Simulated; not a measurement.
# Hf3N4: the cost of one run

Computed with an electronic-structure code (DFT PBE, scalar-relativistic, plane waves, PAW, unless a step's input says otherwise).

## 1. The structure to begin with

The structure is trigonal, space group R-3m (No. 166). The conventional cell has a = 3.409 Å, b = 3.409 Å, c = 25.235 Å, α = 90.00°, β = 90.00°, γ = 120.00°. Hf (site symmetry 3m) has 7 N at 2.04 to 2.59 Å in its first shell of neighbours. Hf (site symmetry -3m) is surrounded by 6 N at 2.27 Å. N (site symmetry 3m) is surrounded by 6 Hf at 2.27 to 2.59 Å. Around N (site symmetry 3m) lie 4 Hf at 2.04 to 2.26 Å.

As a file:

```cif
data_structure
_symmetry_space_group_name_H-M 'P 1'
_symmetry_Int_Tables_number 1
_cell_length_a 6.8184
_cell_length_b 8.6388
_cell_length_c 9.0199
_cell_angle_alpha 94.277
_cell_angle_beta 100.893
_cell_angle_gamma 101.380
_cell_volume 508.00
loop_
_atom_site_label
_atom_site_type_symbol
_atom_site_fract_x
_atom_site_fract_y
_atom_site_fract_z
_atom_site_occupancy
Hf1 Hf 0.81501 0.33403 0.92600 1
Hf2 Hf 0.48167 0.33403 0.59267 1
Hf3 Hf 0.14834 0.33403 0.25934 1
Hf4 Hf 0.31501 0.33403 0.92600 1
Hf5 Hf 0.98167 0.33403 0.59267 1
Hf6 Hf 0.64834 0.33403 0.25934 1
Hf7 Hf 0.35166 0.66597 0.74066 1
Hf8 Hf 0.01833 0.66597 0.40733 1
Hf9 Hf 0.68499 0.66597 0.07400 1
Hf10 Hf 0.85166 0.66597 0.74066 1
Hf11 Hf 0.51833 0.66597 0.40733 1
Hf12 Hf 0.18499 0.66597 0.07400 1
Hf13 Hf 0.00000 0.00000 0.00000 1
Hf14 Hf 0.66667 0.00000 0.66667 1
Hf15 Hf 0.33333 0.00000 0.33333 1
Hf16 Hf 0.50000 0.00000 0.00000 1
Hf17 Hf 0.16667 0.00000 0.66667 1
Hf18 Hf 0.83333 0.00000 0.33333 1
N1 N 0.48176 0.13435 0.79270 1
N2 N 0.14843 0.13435 0.45937 1
N3 N 0.81510 0.13435 0.12604 1
N4 N 0.98176 0.13435 0.79270 1
N5 N 0.64843 0.13435 0.45937 1
N6 N 0.31510 0.13434 0.12604 1
N7 N 0.27689 0.39679 0.71075 1
N8 N 0.94355 0.39679 0.37742 1
N9 N 0.61022 0.39679 0.04409 1
N10 N 0.77689 0.39679 0.71075 1
N11 N 0.44355 0.39679 0.37742 1
N12 N 0.11022 0.39679 0.04409 1
N13 N 0.88978 0.60321 0.95591 1
N14 N 0.55645 0.60321 0.62258 1
N15 N 0.22311 0.60321 0.28925 1
N16 N 0.38978 0.60321 0.95591 1
N17 N 0.05645 0.60321 0.62258 1
N18 N 0.72311 0.60321 0.28925 1
N19 N 0.68490 0.86566 0.87396 1
N20 N 0.35157 0.86565 0.54063 1
N21 N 0.01824 0.86565 0.20730 1
N22 N 0.18490 0.86565 0.87396 1
N23 N 0.85157 0.86565 0.54063 1
N24 N 0.51824 0.86565 0.20730 1
```

The runs take a perfect supercell of 42 atoms; the defect goes to fractional position (0.167, 0.916, 0.083).

## 2. The perfect supercell

Contents of input.yaml:

```yaml
crystal:
  lattice:
    - [-3.40919, -5.904891, -1.0e-06]
    - [0.0, 1.968297, -8.411592]
    - [8.522975, -2.952445, 0.0]
  atoms:
    - { symbol: Hf, position: [0.815007, 0.334026, 0.926003] }
    - { symbol: Hf, position: [0.481674, 0.334027, 0.59267] }
    - { symbol: Hf, position: [0.14834, 0.334025, 0.259336] }
    - { symbol: Hf, position: [0.315007, 0.334026, 0.926003] }
    - { symbol: Hf, position: [0.981674, 0.334027, 0.59267] }
    - { symbol: Hf, position: [0.64834, 0.334025, 0.259336] }
    - { symbol: Hf, position: [0.35166, 0.665975, 0.740664] }
    - { symbol: Hf, position: [0.018326, 0.665973, 0.40733] }
    - { symbol: Hf, position: [0.684993, 0.665974, 0.073997] }
    - { symbol: Hf, position: [0.85166, 0.665975, 0.740664] }
    - { symbol: Hf, position: [0.518326, 0.665973, 0.40733] }
    - { symbol: Hf, position: [0.184993, 0.665974, 0.073997] }
    - { symbol: Hf, position: [0.0, 0.0, 0.0] }
    - { symbol: Hf, position: [0.666667, 1.0e-06, 0.666667] }
    - { symbol: Hf, position: [0.333333, 0.999999, 0.333333] }
    - { symbol: Hf, position: [0.5, 0.0, 0.0] }
    - { symbol: Hf, position: [0.166667, 1.0e-06, 0.666667] }
    - { symbol: Hf, position: [0.833333, 0.999999, 0.333333] }
    - { symbol: "N", position: [0.481763, 0.134346, 0.792705] }
    - { symbol: "N", position: [0.14843, 0.134347, 0.459372] }
    - { symbol: "N", position: [0.815096, 0.134345, 0.126038] }
    - { symbol: "N", position: [0.981763, 0.134346, 0.792705] }
    - { symbol: "N", position: [0.64843, 0.134347, 0.459372] }
    - { symbol: "N", position: [0.315096, 0.134345, 0.126038] }
    - { symbol: "N", position: [0.276886, 0.396789, 0.710754] }
    - { symbol: "N", position: [0.943553, 0.39679, 0.377421] }
    - { symbol: "N", position: [0.61022, 0.396791, 0.044088] }
    - { symbol: "N", position: [0.776886, 0.396789, 0.710754] }
    - { symbol: "N", position: [0.443553, 0.39679, 0.377421] }
    - { symbol: "N", position: [0.11022, 0.396791, 0.044088] }
    - { symbol: "N", position: [0.88978, 0.603209, 0.955912] }
    - { symbol: "N", position: [0.556447, 0.60321, 0.622579] }
    - { symbol: "N", position: [0.223114, 0.603211, 0.289246] }
    - { symbol: "N", position: [0.38978, 0.603209, 0.955912] }
    - { symbol: "N", position: [0.056447, 0.60321, 0.622579] }
    - { symbol: "N", position: [0.723114, 0.603211, 0.289246] }
    - { symbol: "N", position: [0.684904, 0.865655, 0.873962] }
    - { symbol: "N", position: [0.35157, 0.865653, 0.540628] }
    - { symbol: "N", position: [0.018237, 0.865654, 0.207295] }
    - { symbol: "N", position: [0.184904, 0.865655, 0.873962] }
    - { symbol: "N", position: [0.85157, 0.865653, 0.540628] }
    - { symbol: "N", position: [0.518237, 0.865654, 0.207295] }
basis:
  ecutwfc: 420
  fft_grid_basis: typed
kpoints:
  mp_grid: { grid: [2, 2, 2] }
hamiltonian:
  xc: pbe
  pseudopotentials: { kind: paw }
scf:
  occupations: { method: gaussian, width: 0.05 }
output:
  forces: true
  stress: false
  eigenvalues: true
  bader: false
  write_density: true
  volumetric_format: npy
```

On the command line:

```console
$ dft run input.yaml --threads 4 --pin off --max-ram 10240MiB --backend cpu --events-out ev --progress --plain --runs-dir out
```

Q: Estimate wall time and peak memory on 4 threads of Arm Neoverse V2, shared host.

About 34 s, with a peak of 3.7 GiB.
